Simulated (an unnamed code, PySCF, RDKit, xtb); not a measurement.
# C5H7NO2S: which of the isomers drawn lies lowest?, part 2 of 2

A sample of isomers of C5H7NO2S is drawn. Aim: find which of them has the lowest free energy at 298.15 K, then its properties. The sample is small against all isomers, and the most stable one of this formula need not be in it.

xtb, the unnamed code and PySCF; isolated molecules. Earlier steps stand in the parts before.

### Step 12. Putting it together

Energies in kcal/mol from c420a; G adds the thermal terms to the CCSD(T)/def2-SVP + MP2/def2-TZVPP - MP2/def2-SVP energy. The columns left of the relaxed level are at the tight-binding geometries.

```tsv
label	SMILES	spin	GFN2-xTB	HF/STO-3G	r2SCAN-D4/def2-SVP	PBE0-D3(BJ)/def2-SVP	HF/def2-SVP	MP2/def2-SVP	CCSD(T)/def2-SVP + MP2/def2-TZVPP - MP2/def2-SVP	G	share at equilibrium	T1
c420a	NC(=O)[C@@H]1CSCC1=O	singlet	0.0	0.0	0.0	0.0	0.0	0.0	0.0	0.0	100.0 %	0.015
c226a	CS(=O)(=O)c1cc[nH]c1	singlet	23.6	263.7	61.7	63.5	79.2	64.6	31.1	30.8	< 0.1 %	0.015
c097a	C=NC(=S)[C@H](C)OC=O	singlet	26.7	65.7	37.3	41.2	36.1	35.2	35.5	32.9	< 0.1 %	0.018
```

Lowest found: c420a, `NC(=O)[C@@H]1CSCC1=O`, a singlet. Bond lengths: C1–C2 1.534 Å, C2–C3 1.519 Å, C2–C5 1.525 Å, C4–C5 1.517 Å, C1–N6 1.350 Å, C1–O7 1.213 Å, C5–O8 1.207 Å, C3–S9 1.823 Å, C4–S9 1.810 Å, N6–H10 1.012 Å, N6–H11 1.017 Å, C2–H12 1.107 Å, C3–H13 1.100 Å, C3–H14 1.097 Å, C4–H15 1.105 Å, C4–H16 1.099 Å. Some angles: C1–C2–C3 112.9°, C1–C2–C5 115.4°, C3–C2–C5 108.5°, C2–C1–N6 114.6°, C2–C1–O7 120.6°, N6–C1–O7 124.8°, C2–C3–S9 106.0°, C2–C5–C4 112.0°, C2–C5–O8 124.6°, C4–C5–O8 123.4°.

```xyz
16

C    -1.9147   -0.6071   -0.7379
C    -0.6950    0.2230   -1.1563
C     0.3585   -0.5985   -1.8790
C     1.4958    0.9403   -0.1326
C    -0.0171    0.9995   -0.0326
N    -2.7751    0.0339    0.0813
O    -2.0782   -1.7270   -1.1740
O    -0.6021    1.6076    0.8302
S     1.8945    0.3814   -1.8075
H    -3.5579   -0.4963    0.4422
H    -2.4569    0.8675    0.5694
H    -1.0704    1.0142   -1.8333
H     0.4879   -1.5766   -1.3917
H     0.1040   -0.7825   -2.9299
H     1.8586    0.2330    0.6356
H     1.9299    1.9256    0.0859
```

### Step 13. Density, orbitals and dipole (PBE0/def2-SVPD)

File input.yaml:

```yaml
crystal:
  periodic: [false, false, false]
  atoms:
    - {symbol: C, position_ang: [-1.914713, -0.607085, -0.737923]}
    - {symbol: C, position_ang: [-0.695003, 0.222970, -1.156302]}
    - {symbol: C, position_ang: [0.358524, -0.598526, -1.878957]}
    - {symbol: C, position_ang: [1.495774, 0.940321, -0.132558]}
    - {symbol: C, position_ang: [-0.017073, 0.999471, -0.032579]}
    - {symbol: N, position_ang: [-2.775146, 0.033917, 0.081253]}
    - {symbol: O, position_ang: [-2.078159, -1.727026, -1.174039]}
    - {symbol: O, position_ang: [-0.602085, 1.607552, 0.830220]}
    - {symbol: S, position_ang: [1.894520, 0.381376, -1.807476]}
    - {symbol: H, position_ang: [-3.557912, -0.496289, 0.442229]}
    - {symbol: H, position_ang: [-2.456868, 0.867532, 0.569420]}
    - {symbol: H, position_ang: [-1.070386, 1.014170, -1.833284]}
    - {symbol: H, position_ang: [0.487876, -1.576622, -1.391744]}
    - {symbol: H, position_ang: [0.103950, -0.782531, -2.929874]}
    - {symbol: H, position_ang: [1.858613, 0.232971, 0.635552]}
    - {symbol: H, position_ang: [1.929876, 1.925620, 0.085934]}
basis:
  gaussian:
    orbitals: def2-SVPD
hamiltonian:
  xc: pbe0
output:
  forces: true
  orbitals: {seedname: orbitals}
```

Launch:

```
$ dft run input.yaml --threads 4 --pin off --max-ram 7830MiB --events-out events.jsonl --progress --plain --runs-dir runs
```

Output, cut to the lines that bear on the results:

```text
Warning: RAYON_NUM_THREADS=4 ignored (pool sized by the plan → 4); use --threads N
Functional definition: PBE0
  name "PBE0"
[...]
2113 factors; their error is unknown
[...]
mean field -21692.74220413 eV, -797.1935721328 hartree, gradient 5.4e-5 eV, S^2 0.000000; 0 other end points of the search recorded, 0 dependent functions left out
[...]
reference -21692.74225426 eV, -797.1935739753 hartree; 38, 38 occupied and 211, 211 virtual orbitals, 2113 factors
[...]
Atom 11 at    -1.070386     1.014170    -1.833284 Å, force    -0.011229    -0.026798     0.013535 eV/Å
Atom 12 at     0.487876    -1.576622    -1.391744 Å, force     0.011339     0.064954    -0.015048 eV/Å
Atom 13 at     0.103950    -0.782531    -2.929874 Å, force     0.019122     0.025504     0.054743 eV/Å
Atom 14 at     1.858613     0.232971     0.635552 Å, force    -0.014752     0.014046    -0.049727 eV/Å
Atom 15 at     1.929876     1.925620     0.085934 Å, force    -0.030233    -0.057651    -0.027445 eV/Å
Dipole moment:     0.028665     0.300988     0.202546 e Å
```

Wall time 9.9 s (4 threads of Arm Neoverse V2, shared host); peak memory 1 GiB.

### Step 14. Electronic excitations (TD-PBE0/def2-SVPD)

An in-house driver calls PySCF's response routines at TD-PBE0/def2-SVPD; it has no typed input.

Output:

```text
coarse grid: 14632 points
cycle   1  E = -796.8689402922  dE =  1.552e+00  |g| = 1.049e+00  |ddm| = 6.336e+00
cycle   2  E = -795.9939726307  dE =  8.750e-01  |g| = 2.347e+00  |ddm| = 5.145e+00
cycle   3  E = -797.0854073431  dE = -1.091e+00  |g| = 1.936e-01  |ddm| = 4.172e+00
cycle   4  E = -797.0915325392  dE = -6.125e-03  |g| = 1.106e-01  |ddm| = 5.104e-01
cycle   5  E = -797.0937583738  dE = -2.226e-03  |g| = 4.172e-02  |ddm| = 1.974e-01
cycle   6  E = -797.0941086833  dE = -3.503e-04  |g| = 9.477e-03  |ddm| = 6.552e-02
cycle   7  E = -797.0941259337  dE = -1.725e-05  |g| = 2.862e-03  |ddm| = 1.944e-02
cycle   8  E = -797.0941276622  dE = -1.728e-06  |g| = 7.528e-04  |ddm| = 5.387e-03
final grid: 138800 points
cycle   9  E = -797.1935595791  dE = -1.309e-05  |g| = 1.530e-02  |ddm| = 1.570e-01
cycle  10  E = -797.1934191402  dE =  1.404e-04  |g| = 3.067e-02  |ddm| = 6.214e-02
cycle  11  E = -797.1936067386  dE = -1.876e-04  |g| = 2.218e-03  |ddm| = 4.195e-02
cycle  12  E = -797.1936078514  dE = -1.113e-06  |g| = 2.333e-04  |ddm| = 3.956e-03
cycle  13  E = -797.1936078654  dE = -1.393e-08  |g| = 1.002e-04  |ddm| = 9.690e-04
cycle  14  E = -797.1936078677  dE = -2.372e-09  |g| = 3.855e-05  |ddm| = 3.317e-04
cycle  15  E = -797.1936078681  dE = -3.095e-10  |g| = 1.497e-05  |ddm| = 7.935e-05
converged SCF energy = -797.1936078681

Static polarisability (au): isotropic 89.474, principal 67.599 95.292 105.533

Singlet excitations
state   eV       nm        f      main configurations
  1   4.0774    304.1   0.00243   H->L 0.88
  2   4.6062    269.2   0.00150   H-3->L 0.48, H-1->L 0.29, H->L 0.12
  3   5.3437    232.0   0.01850   H-1->L 0.47, H-3->L 0.16, H->L+2 0.12
  4   5.3835    230.3   0.00665   H->L+2 0.52, H->L+1 0.18, H-1->L 0.13
  5   5.6190    220.7   0.00039   H-2->L 0.74, H-3->L 0.20
  6   5.7693    214.9   0.00870   H-1->L+1 0.46, H->L+1 0.14, H-1->L+3 0.10
  7   6.0006    206.6   0.01219   H->L+1 0.47, H->L+2 0.24, H-1->L+1 0.14
  8   6.3425    195.5   0.01499   H->L+3 0.69, H->L+4 0.19

Triplet excitations (Tamm-Dancoff, eV): 3.7565 4.2638 4.8863
```

The roots found:

```tsv
excited state	energy (eV)	strength
1	4.077	0.0024
2	4.606	0.0015
3	5.344	0.0185
4	5.383	0.0066
5	5.619	0.0004
6	5.769	0.0087
7	6.001	0.0122
8	6.343	0.0150
```

### Step 15. NMR shieldings (GIAO PBE0/pcSseg-1)

An in-house driver calls PySCF's response routines at GIAO PBE0/pcSseg-1; it has no typed input.

Output:

```text
coarse grid: 14632 points
cycle   1  E = -797.2090852844  dE =  1.632e+00  |g| = 1.092e+00  |ddm| = 3.829e+00
cycle   2  E = -796.3318590805  dE =  8.772e-01  |g| = 2.389e+00  |ddm| = 3.457e+00
cycle   3  E = -797.4321836144  dE = -1.100e+00  |g| = 2.054e-01  |ddm| = 2.737e+00
cycle   4  E = -797.4392160599  dE = -7.032e-03  |g| = 1.107e-01  |ddm| = 2.344e-01
cycle   5  E = -797.4413479229  dE = -2.132e-03  |g| = 4.132e-02  |ddm| = 1.016e-01
cycle   6  E = -797.4416717293  dE = -3.238e-04  |g| = 1.105e-02  |ddm| = 4.002e-02
cycle   7  E = -797.4416935762  dE = -2.185e-05  |g| = 3.245e-03  |ddm| = 1.117e-02
cycle   8  E = -797.4416955773  dE = -2.001e-06  |g| = 7.970e-04  |ddm| = 3.112e-03
final grid: 138800 points
cycle   9  E = -797.5155057128  dE = -7.156e-06  |g| = 1.622e-02  |ddm| = 3.067e-02
cycle  10  E = -797.5153542748  dE =  1.514e-04  |g| = 3.258e-02  |ddm| = 3.708e-02
cycle  11  E = -797.5155557162  dE = -2.014e-04  |g| = 2.244e-03  |ddm| = 2.595e-02
cycle  12  E = -797.5155567628  dE = -1.047e-06  |g| = 2.257e-04  |ddm| = 2.258e-03
cycle  13  E = -797.5155567747  dE = -1.192e-08  |g| = 1.005e-04  |ddm| = 4.247e-04
cycle  14  E = -797.5155567770  dE = -2.316e-09  |g| = 2.880e-05  |ddm| = 1.260e-04
cycle  15  E = -797.5155567772  dE = -1.858e-10  |g| = 7.886e-06  |ddm| = 3.403e-05
converged SCF energy = -797.5155567772

GIAO shielding tensors (ppm)
atom      isotropic    diamagn.    paramagn.     s11        s22        s33       span
  0 C       17.667     244.587    -226.920    -74.091     36.000     91.092    165.183
  1 C      127.779     257.916    -130.137    115.008    121.921    146.407     31.399
  2 C      150.816     248.699     -97.883    123.703    153.495    175.250     51.547
  3 C      140.374     252.085    -111.710    119.367    136.760    164.996     45.630
  4 C      -34.193     251.121    -285.314   -108.317    -55.205     60.943    169.260
  5 N      150.699     325.202    -174.504     50.124    171.767    230.204    180.080
  6 O      -85.179     398.911    -484.090   -371.950   -187.838    304.252    676.201
  7 O     -276.395     401.479    -677.874   -813.041   -378.670    362.525   1175.567
  8 S      573.027    1054.106    -481.079    435.851    467.355    815.875    380.024
  9 H       26.861      29.361      -2.499     22.459     22.952     35.173     12.714
 10 H       24.054      33.495      -9.441     16.403     25.633     30.127     13.724
 11 H       28.455      30.191      -1.736     24.574     28.314     32.478      7.904
 12 H       27.998      30.252      -2.254     21.796     27.872     34.326     12.530
 13 H       28.304      28.999      -0.695     22.949     26.691     35.272     12.324
 14 H       27.999      29.675      -1.676     23.026     26.464     34.508     11.481
 15 H       28.155      28.780      -0.625     23.568     26.406     34.492     10.925
```

Isotropic shieldings (absolute, not shifts):

```tsv
atoms	shielding (ppm)
C1	17.7
C2	127.8
C3	150.8
C4	140.4
C5	-34.2
N6	150.7
O7	-85.2
O8	-276.4
S9	573.0
H10	26.86
H11	24.05
H12	28.46
H13	28.00
H14	28.30
H15	28.00
H16	28.16
```

### Step 16. The cation at the same geometry (PBE0/def2-SVPD)

Changes to input.yaml since step 13:

```diff
@@ -8,3 +8,3 @@
     - {symbol: C, position_ang: [-0.017073, 0.999471, -0.032579]}
-    - {symbol: N, position_ang: [-2.775146, 0.033917, 0.081253]}
+    - {symbol: "N", position_ang: [-2.775146, 0.033917, 0.081253]}
     - {symbol: O, position_ang: [-2.078159, -1.727026, -1.174039]}
@@ -20,8 +20,5 @@
 basis:
-  gaussian:
-    orbitals: def2-SVPD
-hamiltonian:
-  xc: pbe0
-output:
-  forces: true
-  orbitals: {seedname: orbitals}
+  gaussian: {orbitals: def2-SVPD}
+total_charge: 1
+magnetization: {spin_polarized: true, initial_magnetization: 1}
+hamiltonian: {xc: pbe0}
```

Launch:

```
$ dft run input.yaml --threads 4 --pin off --max-ram 7830MiB --events-out events.jsonl --progress --plain --runs-dir runs
```

Output, cut to the lines that bear on the results:

```text
Warning: RAYON_NUM_THREADS=4 ignored (pool sized by the plan → 4); use --threads N
[... 2 set-up lines as earlier in the session ...]
[...]
2113 factors; their error is unknown
[...]
mean field -21683.82071821 eV, -796.8657135725 hartree, gradient 7.6e-6 eV, S^2 0.755803; 8 other end points of the search recorded, 0 dependent functions left out
reference -21683.82077293 eV, -796.8657155834 hartree; 38, 37 occupied and 211, 212 virtual orbitals, 2113 factors
Total energy: -21683.82077293 eV, -796.8657155834 hartree
```

Run time: 29 s. Hardware: 4 threads of Arm Neoverse V2, shared host; peak memory 1.3 GiB.

Difference from the parent: 8.92 eV.

### Step 17. The anion at the same geometry (PBE0/def2-SVPD)

Changes to input.yaml since step 16:

```diff
@@ -8,3 +8,3 @@
     - {symbol: C, position_ang: [-0.017073, 0.999471, -0.032579]}
-    - {symbol: "N", position_ang: [-2.775146, 0.033917, 0.081253]}
+    - {symbol: N, position_ang: [-2.775146, 0.033917, 0.081253]}
     - {symbol: O, position_ang: [-2.078159, -1.727026, -1.174039]}
@@ -21,4 +21,5 @@
   gaussian: {orbitals: def2-SVPD}
-total_charge: 1
+hamiltonian: {xc: {name: PBE0}}
+scf: {lower_state_search: "off"}
 magnetization: {spin_polarized: true, initial_magnetization: 1}
-hamiltonian: {xc: pbe0}
+total_charge: -1
```

Launch:

```
$ dft run input.yaml --threads 4 --pin off --max-ram 7830MiB --events-out events.jsonl --progress --plain --runs-dir runs
```

Output, cut to the lines that bear on the results:

```text
Warning: RAYON_NUM_THREADS=4 ignored (pool sized by the plan → 4); use --threads N
[... 2 set-up lines as earlier in the session ...]
[...]
2113 factors; their error is unknown
[...]
mean field -21692.45492523 eV, -797.1830148280 hartree, gradient 9.5e-6 eV, S^2 0.754102; 0 other end points of the search recorded, 0 dependent functions left out
reference -21692.45497099 eV, -797.1830165098 hartree; 39, 38 occupied and 210, 211 virtual orbitals, 2113 factors
Total energy: -21692.45497099 eV, -797.1830165098 hartree
Checks for a lower state left out: stability, starts, cluster_reference, orbital_swaps, neighbouring_geometries, increment
```

Wall time 9.3 s (4 threads of Arm Neoverse V2, shared host); peak memory 1.1 GiB.

Parent less the species with the added electron: -0.29 eV. The extra electron isn't bound at this geometry, so the number measures the basis, not the molecule.

### Step 18. The triplet at the same geometry (PBE0/def2-SVPD)

Changes to input.yaml since step 17:

```diff
@@ -20,6 +20,9 @@
 basis:
-  gaussian: {orbitals: def2-SVPD}
-hamiltonian: {xc: {name: PBE0}}
-scf: {lower_state_search: "off"}
-magnetization: {spin_polarized: true, initial_magnetization: 1}
-total_charge: -1
+  gaussian:
+    orbitals: def2-SVPD
+total_charge: 0
+magnetization:
+  spin_polarized: true
+  initial_magnetization: 2
+hamiltonian:
+  xc: {name: PBE0}
```

Launch:

```
$ dft run input.yaml --threads 4 --pin off --max-ram 7830MiB --events-out events.jsonl --progress --plain --runs-dir runs
```

Output, cut to the lines that bear on the results:

```text
Warning: RAYON_NUM_THREADS=4 ignored (pool sized by the plan → 4); use --threads N
[... 2 set-up lines as earlier in the session ...]
[...]
2113 factors; their error is unknown
[...]
mean field -21688.97301066 eV, -797.0550568278 hartree, gradient 3.5e-5 eV, S^2 2.010177; 2 other end points of the search recorded, 0 dependent functions left out
reference -21688.97306069 eV, -797.0550586663 hartree; 39, 37 occupied and 210, 212 virtual orbitals, 2113 factors
Total energy: -21688.97306069 eV, -797.0550586663 hartree
```

Run time: 17 s. Hardware: 4 threads of Arm Neoverse V2, shared host; peak memory 1.2 GiB.

It lies 3.77 eV above the singlet.

### Step 19. What came out

This closing draws on all 2 parts.

| quantity | value |
| --- | --- |
| lowest structure found | NC(=O)[C@@H]1CSCC1=O, singlet |
| next finalist | CS(=O)(=O)c1cc[nH]c1, singlet, 30.8 kcal/mol higher in G |
| share at equilibrium, among the finalists | 100.0 % |
| funnel | 33 starts, 32 minima at GFN2-xTB, 7 screening runs, 3 relaxed, 3 ranked |
| dipole moment (PBE0/def2-SVPD) | 1.75 D |
| HOMO energy (PBE0/def2-SVPD) | -6.90 eV |
| LUMO energy (PBE0/def2-SVPD) | -1.51 eV |
| HOMO–LUMO gap (PBE0/def2-SVPD) | 5.39 eV |
| lowest excitation (TD-PBE0/def2-SVPD) | 4.08 eV (f = 0.002) |
| strongest of the states computed, same level | 5.34 eV (f = 0.018) |
| lowest triplet excitation, same level, Tamm-Dancoff | 3.76 eV |
| vertical ionisation energy | 8.92 eV |
| vertical electron affinity | -0.29 eV (unbound: the value depends on the basis) |
| vertical triplet less singlet | +3.77 eV |

In words: `NC(=O)[C@@H]1CSCC1=O` comes out lowest. Among the finalists first place is clear (30.8 kcal/mol); structures outside the list aren't covered. GFN2-xTB, HF/STO-3G, r2SCAN-D4/def2-SVP, PBE0-D3(BJ)/def2-SVP, HF/def2-SVP and MP2/def2-SVP already put its bonding pattern lowest among the structures in one piece. 3 minima inside the window were never screened. Lowest found is not proven lowest: the search is finite, and each finalist counts with one conformer. Only 14 drawn patterns were tried, so whole families of isomers are missing, and the result ranks this sample alone. The lowest isomer need not be the one that is made and kept in a bottle, which depends on barriers.
